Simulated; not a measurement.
# Nb2B3: a trial structure relaxed, part 2 of 3

Aim: relax a trial structure of Nb2B3 and see where it ends.

DFT PBE, scalar-relativistic, plane waves, PAW. The steps go on from the part before.

### Step 3. Rough relaxation on the coarse mesh

The input, input.yaml:

```yaml
crystal:
  lattice:
    - [4.03749669, 0.0, 0.0]
    - [-2.01874835, 3.4965747, 0.0]
    - [0.0, 0.0, 3.8828583]
  atoms:
    - { symbol: Nb, position: [0.33333333, 0.66666667, 0.0] }
    - { symbol: Nb, position: [0.66666667, 0.33333333, 0.0] }
    - { symbol: B, position: [0.33333333, 0.66666667, 0.5] }
    - { symbol: B, position: [0.66666667, 0.33333333, 0.5] }
    - { symbol: B, position: [0.0, 0.0, 0.0] }
basis:
  ecutwfc: 420
kpoints:
  mp_grid: { grid: [6, 6, 4] }
hamiltonian:
  xc: pbe
scf:
  occupations: { method: gaussian, width: 0.1 }
  lower_state_search: "off"
output:
  forces: true
  stress: true
  eigenvalues: true
relax:
  adjacent_minimum: "off"
  f_tol: 0.04
  max_steps: 70
  cell: { stress_tol: 0.4 }
```

The run is started by

```bash
dft run input.yaml --threads 1 --pin off --max-ram 2560MiB --backend cpu --events-out ev --progress --plain --runs-dir out
```

The program printed:

```text
Warning: RAYON_NUM_THREADS=1 ignored (pool sized by the plan → 1); use --threads N
Engine: dft, x86_64-unknown-linux-gnu
Pseudopotentials: kind: paw
Pseudopotential: Nb, paw, valence charge 13, recommended cutoff 420 eV (normal), Nb.paw
Pseudopotential: B, paw, valence charge 3, recommended cutoff 420 eV (normal), B.paw
Functional definition: PBE
  parameter kappa = 0.804
  parameter beta = 0.06672455060314922
  exchange = pbe_x(kappa = kappa, mu = beta*pi^2/3)
  correlation = pbe_c(beta = beta)
Crystal: 5 atoms, lattice volume = 54.816 Å³
Basis set: ecut = 420 eV, 1081 PW (Γ), exchange–correlation on 54×54×54 points (8 copies of the dense FFT grid, shifted against one another)
Bands: 23, of which v1, the nominal top of the filled ones, is band 18 counted from 1 (17 counted from 0)
Symmetry: 24 space group operations
Space group: P6/mmm (ITA 191), of the structure as read, at distance tolerance 3.8e-5 Å
k-points: 21 of 144
Non-local potential: Nb, projectors of the file, l = 0: 3, l = 1: 2, l = 2: 2, l = 3: 1
Non-local potential: B, projectors of the file, l = 0: 2, l = 1: 2, l = 2: 1
PAW form: soft (Blöchl's): semilocal exchange-correlation on the pseudo side does not see the compensation charge
PAW one-centre angular grid: Nb, 590 points (default); XC on 64 Gauss nodes
PAW one-centre angular grid: B, 110 points (default); XC on 64 Gauss nodes
Initial density: superposition of atomic densities (neutral atoms: chi_scale 0, normalization atom), corrected by the library's trained network
Initial wavefunctions: pseudopotential atomic-orbital guess
Functional: x = pbe(κ = 0.804, μ = 0.2195149727645171), c = pbe(β = 0.06672455060314922)
SCF iter   1: F=—  HF=-9561.264749 eV  |F-HF|=—  |Δ(HF+E_count)|=         —  Δρ=1.42e-2  dr2=2.06e-1  ethr=1.77e-3  ⟨swp⟩=5.9  Hψ=2264  notcnv=0
preconditioner: auto → Kerker (q_TF=auto, 2.532 Å⁻¹)  [metal: Δε(μ)=0.016 eV  Ē_g=6.538 eV  σ=0.100 eV  W_gap=0.09  n_scr=20 (ndim 8)  ℏωp=21.9 eV  f_vac=0.007  D(μ)=3.98/eV (n_scr^D=46)]
SCF iter   2: F=—  HF=-9561.227392 eV  |F-HF|=—  |Δ(HF+E_count)|=   3.74e-2  Δρ=6.03e-3  dr2=3.29e-2  ethr=5.88e-4  ⟨swp⟩=1.7  Hψ=677  notcnv=0  defer=4
SCF iter   3: F=—  HF=-9561.221647 eV  |F-HF|=—  |Δ(HF+E_count)|=   5.74e-3  Δρ=1.56e-3  dr2=1.50e-3  ethr=9.41e-5  ⟨swp⟩=2.2  Hψ=633  notcnv=0  defer=4
SCF iter   4: F=—  HF=-9561.221895 eV  |F-HF|=—  |Δ(HF+E_count)|=   2.48e-4  Δρ=4.85e-4  dr2=2.09e-4  ethr=4.29e-6  ⟨swp⟩=2.0  Hψ=652  notcnv=0  defer=4
SCF iter   5: F=—  HF=-9561.222019 eV  |F-HF|=—  |Δ(HF+E_count)|=   1.24e-4  Δρ=1.67e-4  dr2=2.49e-5  ethr=5.97e-7  ⟨swp⟩=2.0  Hψ=660  notcnv=0  defer=4
SCF iter   6: F=—  HF=-9561.222059 eV  |F-HF|=—  |Δ(HF+E_count)|=   4.02e-5  Δρ=4.18e-5  dr2=1.30e-6  ethr=7.12e-8  ⟨swp⟩=2.0  Hψ=671  notcnv=0  defer=9
SCF iter   7: F=-9561.222059 eV  HF=-9561.222059 eV  |F-HF|=8.31e-10  |Δ(HF+E_count)|=   4.39e-7  Δρ=7.64e-6  dr2=3.27e-8  ethr=2.86e-10  ⟨swp⟩=6.8  Hψ=2345  notcnv=0
SCF 1 converged in 7 iterations: F = -9561.222059 eV  dr2 = 3.27e-8
relax step   1: F+E_penalty+E_count = -9561.22205924 eV  Δ(F+E_penalty+E_count) = +0.000e0 eV  max|allowed force component| = 2.294e-16 eV/Å  Δτ_max = 0.0000 Å  P = +70.049 GPa  Ω = 54.816 Å³  (7 SCF iters, dr2 threshold 1.00e-7 eV, accepted)
Crystal: 5 atoms, lattice volume = 60.251 Å³
Basis set: ecut = 420 eV, 1177 PW (Γ), exchange–correlation on 54×54×54 points (8 copies of the dense FFT grid, shifted against one another)
Initial density: handed on by an earlier stage of this run
Initial wavefunctions: those handed on with the density
iter 1 solved again at ethr=1.02e-4 eV; its pass at ethr=3.10e-3 eV (dr2=3.56e-2 eV) is discarded
SCF iter   1: F=—  HF=-9563.463432 eV  |F-HF|=—  |Δ(HF+E_count)|=         —  Δρ=7.96e-3  dr2=3.74e-2  ethr=1.02e-4  ⟨swp⟩=1.7  Hψ=2729  notcnv=0
preconditioner: auto → LDOS  [metal: Δε(μ)=0.012 eV  Ē_g=6.096 eV  σ=0.100 eV  W_gap=0.06  n_scr=20 (ndim 8)  ℏωp=20.9 eV  f_vac=0.012  D(μ)=3.63/eV (n_scr^D=28)  β→1.0]
SCF iter   2: F=—  HF=-9563.455350 eV  |F-HF|=—  |Δ(HF+E_count)|=   8.08e-3  Δρ=2.22e-3  dr2=2.24e-3  ethr=1.02e-4  ⟨swp⟩=2.0  Hψ=761  notcnv=0
preconditioner: auto → Kerker (q_TF=auto, 2.492 Å⁻¹)  [metal: Δε(μ)=0.023 eV  Ē_g=6.086 eV  σ=0.100 eV  W_gap=0.13  n_scr=20 (ndim 8)  ℏωp=20.9 eV  f_vac=0.007  D(μ)=3.39/eV (n_scr^D=28)  β→0.5]
SCF iter   3: F=—  HF=-9563.455574 eV  |F-HF|=—  |Δ(HF+E_count)|=   2.24e-4  Δρ=9.05e-4  dr2=5.06e-4  ethr=6.39e-6  ⟨swp⟩=2.1  Hψ=579  notcnv=0
SCF iter   4: F=—  HF=-9563.455689 eV  |F-HF|=—  |Δ(HF+E_count)|=   1.15e-4  Δρ=2.96e-4  dr2=8.42e-5  ethr=1.45e-6  ⟨swp⟩=2.1  Hψ=686  notcnv=0
SCF iter   5: F=—  HF=-9563.455741 eV  |F-HF|=—  |Δ(HF+E_count)|=   5.24e-5  Δρ=6.75e-5  dr2=5.17e-6  ethr=2.41e-7  ⟨swp⟩=2.0  Hψ=659  notcnv=0
SCF iter   6: F=-9563.455747 eV  HF=-9563.455747 eV  |F-HF|=2.48e-7  |Δ(HF+E_count)|=   5.36e-6  Δρ=1.62e-5  dr2=2.26e-7  ethr=1.43e-9  ⟨swp⟩=3.9  Hψ=2186  notcnv=0
SCF 2 converged in 6 iterations: F = -9563.455747 eV  dr2 = 2.26e-7
relax step   2: F+E_penalty+E_count = -9563.45574709 eV  Δ(F+E_penalty+E_count) = -2.234e0 eV  max|allowed force component| = 1.184e-16 eV/Å  Δτ_max = 0.0000 Å  P = +42.452 GPa  Ω = 60.251 Å³  energy of the carried Pulay correction = -4.597e-3 eV  (6 SCF iters, dr2 threshold 5.00e-7 eV, accepted)
Crystal: 5 atoms, lattice volume = 65.381 Å³
Basis set: ecut = 420 eV, 1245 PW (Γ), exchange–correlation on 54×54×54 points (8 copies of the dense FFT grid, shifted against one another)
iter 1 solved again at ethr=1.21e-4 eV; its pass at ethr=3.10e-3 eV (dr2=4.24e-2 eV) is discarded
SCF iter   1: F=—  HF=-9564.735199 eV  |F-HF|=—  |Δ(HF+E_count)|=         —  Δρ=7.56e-3  dr2=4.44e-2  ethr=1.21e-4  ⟨swp⟩=1.3  Hψ=2711  notcnv=0
preconditioner: auto → LDOS  [metal: Δε(μ)=0.016 eV  Ē_g=5.747 eV  σ=0.100 eV  W_gap=0.09  n_scr=20 (ndim 8)  ℏωp=20.0 eV  f_vac=0.015  D(μ)=3.43/eV (n_scr^D=28)  β→1.0]
SCF iter   2: F=—  HF=-9564.724516 eV  |F-HF|=—  |Δ(HF+E_count)|=   1.07e-2  Δρ=2.11e-3  dr2=2.15e-3  ethr=1.21e-4  ⟨swp⟩=2.0  Hψ=783  notcnv=0
SCF iter   3: F=—  HF=-9564.724915 eV  |F-HF|=—  |Δ(HF+E_count)|=   3.99e-4  Δρ=4.41e-4  dr2=1.49e-4  ethr=6.15e-6  ⟨swp⟩=2.0  Hψ=689  notcnv=0
SCF iter   4: F=—  HF=-9564.724897 eV  |F-HF|=—  |Δ(HF+E_count)|=   1.81e-5  Δρ=1.45e-4  dr2=1.71e-5  ethr=4.25e-7  ⟨swp⟩=2.3  Hψ=709  notcnv=0
SCF iter   5: F=-9564.724895 eV  HF=-9564.724895 eV  |F-HF|=3.05e-8  |Δ(HF+E_count)|=   1.47e-6  Δρ=1.99e-5  dr2=2.61e-7  ethr=1.43e-9  ⟨swp⟩=4.4  Hψ=2285  notcnv=0
SCF 3 converged in 5 iterations: F = -9564.724895 eV  dr2 = 2.61e-7
relax step   3: F+E_penalty+E_count = -9564.72489532 eV  Δ(F+E_penalty+E_count) = -1.269e0 eV  max|allowed force component| = 2.220e-16 eV/Å  Δτ_max = 0.0000 Å  P = +22.167 GPa  Ω = 65.381 Å³  energy of the carried Pulay correction = -8.573e-3 eV  (5 SCF iters, dr2 threshold 5.00e-7 eV, accepted)
Crystal: 5 atoms, lattice volume = 71.060 Å³
Basis set: ecut = 420 eV, 1413 PW (Γ), exchange–correlation on 54×54×54 points (8 copies of the dense FFT grid, shifted against one another)
iter 1 solved again at ethr=1.16e-4 eV; its pass at ethr=3.10e-3 eV (dr2=4.06e-2 eV) is discarded
SCF iter   1: F=—  HF=-9565.323691 eV  |F-HF|=—  |Δ(HF+E_count)|=         —  Δρ=7.07e-3  dr2=4.21e-2  ethr=1.16e-4  ⟨swp⟩=1.2  Hψ=2672  notcnv=0
preconditioner: auto → LDOS  [metal: Δε(μ)=0.035 eV  Ē_g=5.407 eV  σ=0.100 eV  W_gap=0.20  n_scr=20 (ndim 8)  ℏωp=19.2 eV  f_vac=0.017  D(μ)=3.41/eV (n_scr^D=28)  β→1.0]
SCF iter   2: F=—  HF=-9565.313365 eV  |F-HF|=—  |Δ(HF+E_count)|=   1.03e-2  Δρ=1.77e-3  dr2=1.79e-3  ethr=1.16e-4  ⟨swp⟩=2.0  Hψ=717  notcnv=0
SCF iter   3: F=—  HF=-9565.314054 eV  |F-HF|=—  |Δ(HF+E_count)|=   6.89e-4  Δρ=4.24e-4  dr2=1.69e-4  ethr=5.12e-6  ⟨swp⟩=2.1  Hψ=676  notcnv=0
SCF iter   4: F=—  HF=-9565.313991 eV  |F-HF|=—  |Δ(HF+E_count)|=   6.29e-5  Δρ=2.03e-4  dr2=4.08e-5  ethr=4.83e-7  ⟨swp⟩=2.1  Hψ=670  notcnv=0
SCF iter   5: F=—  HF=-9565.313988 eV  |F-HF|=—  |Δ(HF+E_count)|=   2.50e-6  Δρ=4.08e-5  dr2=1.54e-6  ethr=1.17e-7  ⟨swp⟩=2.0  Hψ=663  notcnv=0
SCF iter   6: F=-9565.313988 eV  HF=-9565.313988 eV  |F-HF|=1.20e-9  |Δ(HF+E_count)|=   1.46e-7  Δρ=4.99e-6  dr2=2.66e-8  ethr=1.43e-9  ⟨swp⟩=5.5  Hψ=1965  notcnv=0
SCF 4 converged in 6 iterations: F = -9565.313988 eV  dr2 = 2.66e-8
relax step   4: F+E_penalty+E_count = -9565.31398841 eV  Δ(F+E_penalty+E_count) = -5.891e-1 eV  max|allowed force component| = 1.332e-16 eV/Å  Δτ_max = 0.0000 Å  P = +6.428 GPa  Ω = 71.060 Å³  energy of the carried Pulay correction = -1.260e-2 eV  (6 SCF iters, dr2 threshold 5.00e-7 eV, accepted)
Crystal: 5 atoms, lattice volume = 74.236 Å³
Basis set: ecut = 420 eV, 1461 PW (Γ), exchange–correlation on 54×54×54 points (8 copies of the dense FFT grid, shifted against one another)
iter 1 solved again at ethr=3.25e-5 eV; its pass at ethr=3.10e-3 eV (dr2=1.14e-2 eV) is discarded
SCF iter   1: F=—  HF=-9565.393002 eV  |F-HF|=—  |Δ(HF+E_count)|=         —  Δρ=3.74e-3  dr2=1.29e-2  ethr=3.25e-5  ⟨swp⟩=1.2  Hψ=2680  notcnv=0
preconditioner: auto → LDOS  [metal: Δε(μ)=0.044 eV  Ē_g=5.235 eV  σ=0.100 eV  W_gap=0.24  n_scr=20 (ndim 8)  ℏωp=18.8 eV  f_vac=0.017  D(μ)=3.10/eV (n_scr^D=20)  β→1.0]
SCF iter   2: F=—  HF=-9565.389968 eV  |F-HF|=—  |Δ(HF+E_count)|=   3.03e-3  Δρ=9.24e-4  dr2=5.78e-4  ethr=3.25e-5  ⟨swp⟩=2.0  Hψ=682  notcnv=0
SCF iter   3: F=—  HF=-9565.390100 eV  |F-HF|=—  |Δ(HF+E_count)|=   1.32e-4  Δρ=1.94e-4  dr2=3.79e-5  ethr=1.65e-6  ⟨swp⟩=2.1  Hψ=668  notcnv=0
SCF iter   4: F=—  HF=-9565.389967 eV  |F-HF|=—  |Δ(HF+E_count)|=   1.33e-4  Δρ=4.72e-5  dr2=2.31e-6  ethr=1.08e-7  ⟨swp⟩=2.0  Hψ=667  notcnv=0
SCF iter   5: F=-9565.389967 eV  HF=-9565.389967 eV  |F-HF|=2.96e-9  |Δ(HF+E_count)|=   3.80e-7  Δρ=6.40e-6  dr2=4.48e-8  ethr=1.43e-9  ⟨swp⟩=5.9  Hψ=2045  notcnv=0
SCF 5 converged in 5 iterations: F = -9565.389967 eV  dr2 = 4.48e-8
relax step   5: F+E_penalty+E_count = -9565.38996714 eV  Δ(F+E_penalty+E_count) = -7.598e-2 eV  max|allowed force component| = 1.702e-16 eV/Å  Δτ_max = 0.0000 Å  P = -0.156 GPa  Ω = 74.236 Å³  energy of the carried Pulay correction = -1.471e-2 eV  (5 SCF iters, dr2 threshold 5.00e-7 eV, accepted)
Basis set: ecut = 420 eV, 1461 PW (Γ), exchange–correlation on 60×60×64 points (8 copies of the dense FFT grid, shifted against one another)
Initial wavefunctions: pseudopotential atomic-orbital guess (no wavefunctions were taken with the density)
iter 1 solved again at ethr=3.35e-7 eV; its pass at ethr=3.10e-3 eV (dr2=1.17e-4 eV) is discarded
SCF iter   1: F=—  HF=-9565.440526 eV  |F-HF|=—  |Δ(HF+E_count)|=         —  Δρ=8.40e-4  dr2=1.14e-4  ethr=3.35e-7  ⟨swp⟩=3.0  Hψ=3327  notcnv=0
preconditioner: auto → LDOS  [metal: Δε(μ)=0.063 eV  Ē_g=5.233 eV  σ=0.100 eV  W_gap=0.34  n_scr=20 (ndim 8)  ℏωp=18.8 eV  f_vac=0.015  D(μ)=3.08/eV (n_scr^D=20)  β→1.0]
SCF iter   2: F=—  HF=-9565.440876 eV  |F-HF|=—  |Δ(HF+E_count)|=   3.49e-4  Δρ=1.20e-4  dr2=1.46e-5  ethr=3.27e-7  ⟨swp⟩=2.0  Hψ=687  notcnv=0
SCF iter   3: F=—  HF=-9565.440889 eV  |F-HF|=—  |Δ(HF+E_count)|=   1.29e-5  Δρ=1.94e-5  dr2=1.21e-7  ethr=4.18e-8  ⟨swp⟩=2.0  Hψ=644  notcnv=0
SCF iter   4: F=—  HF=-9565.440889 eV  |F-HF|=—  |Δ(HF+E_count)|=   3.21e-7  Δρ=4.01e-6  dr2=1.14e-8  ethr=3.46e-10  ⟨swp⟩=2.7  Hψ=845  notcnv=0
SCF iter   5: F=-9565.440889 eV  HF=-9565.440889 eV  |F-HF|=6.18e-11  |Δ(HF+E_count)|=   2.55e-9  Δρ=6.29e-7  dr2=1.69e-10  ethr=9.14e-12  ⟨swp⟩=5.0  Hψ=1718  notcnv=0
SCF 6 converged in 5 iterations: F = -9565.440889 eV  dr2 = 1.69e-10
relax step   6: F+E_penalty+E_count = -9565.44088901 eV  Δ(F+E_penalty+E_count) = -5.092e-2 eV  max|allowed force component| = 1.480e-16 eV/Å  Δτ_max = 0.0000 Å  P = +0.510 GPa  Ω = 74.236 Å³  stress off target by 1.12e0 GPa  SCF on the basis re-selected at this cell (its energy is not comparable with the rows above)  (5 SCF iters)
basis re-selected at this cell: Δ(F+E_penalty+E_count) = -5.092e-2 eV, ΔP = +0.666 GPa vs the last step (what re-selecting the basis moved, of the pressure what is left beyond the Pulay correction that the steps carried, after the strain that the cell walked since its last selection, with what the two solves' SCF thresholds leave and, on support functions, any second-order correction that the steps lacked; it is no measure of the basis error at this ecutwfc). The dense FFT grid was sized anew with the basis: this SCF ran on 30×30×32 points, the steps before it on 27×27×27, so part of this shift can come from that change (see relax.cell in the input reference). This SCF's stress stands 1.12e0 GPa from its target on what of the cell is left free (relax.cell.stress_tol is 4.00e-1 GPa) and its largest allowed force component is 1.48e-16 eV/Å (relax.f_tol is 4.00e-2 eV/Å): not within both, so this SCF does not close the relaxation
Crystal: 5 atoms, lattice volume = 74.493 Å³
iter 1 solved again at ethr=4.17e-7 eV; its pass at ethr=3.10e-3 eV (dr2=1.46e-4 eV) is discarded
SCF iter   1: F=—  HF=-9565.441530 eV  |F-HF|=—  |Δ(HF+E_count)|=         —  Δρ=3.99e-4  dr2=1.81e-4  ethr=4.17e-7  ⟨swp⟩=2.7  Hψ=2667  notcnv=0
preconditioner: auto → LDOS  [metal: Δε(μ)=0.049 eV  Ē_g=5.221 eV  σ=0.100 eV  W_gap=0.27  n_scr=20 (ndim 8)  ℏωp=18.8 eV  f_vac=0.015  D(μ)=3.05/eV (n_scr^D=20)  β→1.0]
SCF iter   2: F=—  HF=-9565.441510 eV  |F-HF|=—  |Δ(HF+E_count)|=   1.97e-5  Δρ=1.07e-4  dr2=7.95e-6  ethr=4.17e-7  ⟨swp⟩=2.0  Hψ=666  notcnv=0
SCF iter   3: F=-9565.441511 eV  HF=-9565.441511 eV  |F-HF|=6.33e-8  |Δ(HF+E_count)|=   7.29e-7  Δρ=2.09e-5  dr2=3.18e-7  ethr=1.43e-9  ⟨swp⟩=6.7  Hψ=2297  notcnv=0
SCF 7 converged in 3 iterations: F = -9565.441511 eV  dr2 = 3.18e-7
relax step   7: F+E_penalty+E_count = -9565.44151127 eV  Δ(F+E_penalty+E_count) = -6.223e-4 eV  max|allowed force component| = 1.924e-16 eV/Å  Δτ_max = 0.0000 Å  P = +0.041 GPa  Ω = 74.493 Å³  energy of the carried Pulay correction = -1.357e-4 eV  (3 SCF iters, dr2 threshold 5.00e-7 eV, accepted)
iter 1 solved again at ethr=7.73e-9 eV; its pass at ethr=3.10e-3 eV (dr2=2.71e-6 eV) is discarded
SCF iter   1: F=—  HF=-9565.441644 eV  |F-HF|=—  |Δ(HF+E_count)|=         —  Δρ=2.30e-5  dr2=3.02e-7  ethr=7.73e-9  ⟨swp⟩=4.0  Hψ=3796  notcnv=0
preconditioner: auto → LDOS  [metal: Δε(μ)=0.051 eV  Ē_g=5.221 eV  σ=0.100 eV  W_gap=0.28  n_scr=20 (ndim 8)  ℏωp=18.8 eV  f_vac=0.015  D(μ)=3.05/eV (n_scr^D=20)  β→1.0]
SCF iter   2: F=—  HF=-9565.441662 eV  |F-HF|=—  |Δ(HF+E_count)|=   1.82e-5  Δρ=6.75e-6  dr2=2.48e-8  ethr=8.63e-10  ⟨swp⟩=2.0  Hψ=654  notcnv=0
SCF iter   3: F=-9565.441662 eV  HF=-9565.441662 eV  |F-HF|=8.49e-10  |Δ(HF+E_count)|=   2.09e-8  Δρ=1.59e-6  dr2=2.16e-9  ethr=9.14e-12  ⟨swp⟩=6.5  Hψ=2025  notcnv=0
SCF 8 converged in 3 iterations: F = -9565.441662 eV  dr2 = 2.16e-9
relax step   8: F+E_penalty+E_count = -9565.44166172 eV  Δ(F+E_penalty+E_count) = -1.505e-4 eV  max|allowed force component| = 2.702e-16 eV/Å  Δτ_max = 0.0000 Å  P = +0.041 GPa  Ω = 74.493 Å³  stress off target by 6.68e-2 GPa  SCF on the basis re-selected at this cell (its energy is not comparable with the rows above)  (3 SCF iters)
basis re-selected at this cell: Δ(F+E_penalty+E_count) = -1.505e-4 eV, ΔP = -0.000 GPa vs the last step (what re-selecting the basis moved, of the pressure what is left beyond the Pulay correction that the steps carried, after the strain that the cell walked since its last selection, with what the two solves' SCF thresholds leave and, on support functions, any second-order correction that the steps lacked; it is no measure of the basis error at this ecutwfc). This SCF's stress stands 6.68e-2 GPa from its target on what of the cell is left free (relax.cell.stress_tol is 4.00e-1 GPa) and its largest allowed force component is 2.70e-16 eV/Å (relax.f_tol is 4.00e-2 eV/Å): within both
SCF converged after 3 iterations
Free energy (F): -9565.441662 eV
Harris-Foulkes:  -9565.441662 eV  (|F-HF|=8.49e-10)
Internal energy: -9565.426411 eV  (E = F + TS)
E sigma→0 (E₀):  -9565.434036 eV
Entropy (-TS):   -0.015251 eV (-3.050 meV/atom)
Fermi energy:    10.661775 eV
--- Per-component energies (eV) ---
  E_band       = -281.003828
  E_kinetic    = 914.234044
  E_local      = -2469.539479  (includes V_loc(G=0)·N_el)
  E_nonlocal   = 282.189042
  E_hartree    = 873.802827
  E_xc         = -440.462357
  E_vxc        = -531.187034  (∫ρ·V_xc dr)
  E_paw        = -6382.989578  (= ΣΔE_a)
  E_vpaw       = -224.304667  (= ΣTr[D̂ρ^β])
  E_aug_tail   = 0.000008  (compensation charges beyond the density's cutoff)
  E_ewald      = -2342.660918
  E_smearing   = -0.015251  (= −TS)
  E_closure    = 0.000000  (closes the sum)
  Σ components = -9565.441662   (vs F -9565.441662, Δ=0.00e0)
--- Forces (eV/Å), atoms counted from 1 ---
  atom   1  Nb     0.00000000     0.00000000     0.00000000
  atom   2  Nb    -0.00000000    -0.00000000     0.00000000
  atom   3  B      0.00000000     0.00000000     0.00000000
  atom   4  B     -0.00000000    -0.00000000     0.00000000
  atom   5  B      0.00000000    -0.00000000     0.00000000
  max |Σ_I F_I| component: 3.70e-17 eV/Å
--- Stress (GPa, compression-positive) ---
        0.066776      -0.000000       0.000000
       -0.000000       0.066776       0.000000
        0.000000       0.000000      -0.011297
  P = ⅓ Tr σ = 0.0408 GPa (0.408 kbar)
--- Band table (eV; the first three rows and the last of 21) ---
  k-point 0: bands = ["-44.1796", "-43.5346", "-21.0081", "-21.0081", "-20.1924", "-19.6567", "-19.2988", "-19.2988", "1.3790", "3.9921", "7.4590", "7.6167", "7.6167", "8.8867", "9.6669", "9.6669", "9.7458", "9.7458", "11.8214", "11.8214", "12.9858", "12.9858", "13.3652"]
  k-point 1: bands = ["-44.1796", "-43.5346", "-21.0076", "-21.0076", "-20.1956", "-19.6564", "-19.2985", "-19.2985", "1.8726", "3.8366", "7.6782", "7.6782", "7.7565", "7.9933", "8.3032", "8.3032", "11.1329", "11.1329", "11.9154", "12.0025", "12.0025", "12.4041", "12.4612"]
  k-point 2: bands = ["-44.1796", "-43.5347", "-21.0071", "-21.0071", "-20.1987", "-19.6560", "-19.2982", "-19.2982", "2.9770", "3.1001", "6.7677", "7.7462", "7.7462", "7.7996", "7.7996", "9.4717", "9.6344", "11.3437", "11.3437", "11.4473", "11.4473", "12.0243", "13.6825"]
  k-point 20: bands = ["-43.8651", "-43.8651", "-21.2616", "-20.1564", "-20.1564", "-19.9308", "-19.9308", "-18.9906", "3.8865", "4.8409", "4.8409", "5.8474", "7.7520", "7.7520", "8.9757", "8.9757", "10.1121", "10.1121", "10.4009", "11.0578", "11.0578", "12.5571", "13.1834"]
--- Relaxed structure (6 steps of the walk, 6 accepted, 2 SCFs on fresh bases) ---
  F+E_penalty+E_count = -9565.44166172 eV   max|allowed force component| = 2.702e-16 eV/Å   (the final SCF, on the basis selected at the relaxed cell)
  cell:  # Å, volume = 74.4926 Å³
    - [4.33586956929575, 3.1000836671964387e-9, 0.0]
    - [-2.167934787332626, 3.7549731929559695, 0.0]
    - [0.0, 0.0, 4.575411536751763]
  atoms:
    - { symbol: Nb, position: [0.3333333333333332, 0.6666666666666665, 0.0] }
    - { symbol: Nb, position: [0.6666666666666666, 0.3333333333333333, 0.0] }
    - { symbol: B, position: [0.3333333333333332, 0.6666666666666665, 0.49999999999999994] }
    - { symbol: B, position: [0.6666666666666666, 0.3333333333333333, 0.49999999999999994] }
    - { symbol: B, position: [-2.2254382593114783e-34, -8.49444194739123e-35, 0.0] }
```

Run time: 12 s. Hardware: 1 thread of AMD EPYC 7R43 (Zen 3), shared host; peak memory 0.4 GiB.

Relaxation path:

```
step  energy from step 1 (eV/cell)  largest force component (eV/Å)  pressure (GPa)  volume (Å³)
   1                        0.0000                          0.0000           70.05        54.82
   2                       -2.2337                          0.0000           42.45        60.25
   3                       -3.5028                          0.0000           22.17        65.38
   4                       -4.0919                          0.0000            6.43        71.06
   5                       -4.1679                          0.0000           -0.16        74.24
   6                       -4.2188                          0.0000            0.51        74.24
   7                       -4.2195                          0.0000            0.04        74.49
   8                       -4.2196                          0.0000            0.04        74.49
```

Step 1 is the start. Steps 6, 8 each repeat the geometry before them on a plane-wave basis chosen anew, so the energy can jump there without any move.

|  | before | after | change |
| --- | --- | --- | --- |
| a (Å) | 4.037 | 4.336 | +7.4 % |
| b (Å) | 4.037 | 4.336 | +7.4 % |
| c (Å) | 3.883 | 4.575 | +17.8 % |
| volume (Å³/atom) | 10.96 | 14.90 | +35.9 % |
| shortest distance (Å) | 1.941 | 2.288 | +17.8 % |
| space group (0.01 Å) | P6/mmm | P6/mmm | same |

Forces and stress were held to the start's 24 operations: a distortion of lower symmetry was not tested.

[end of part 2 of 3]
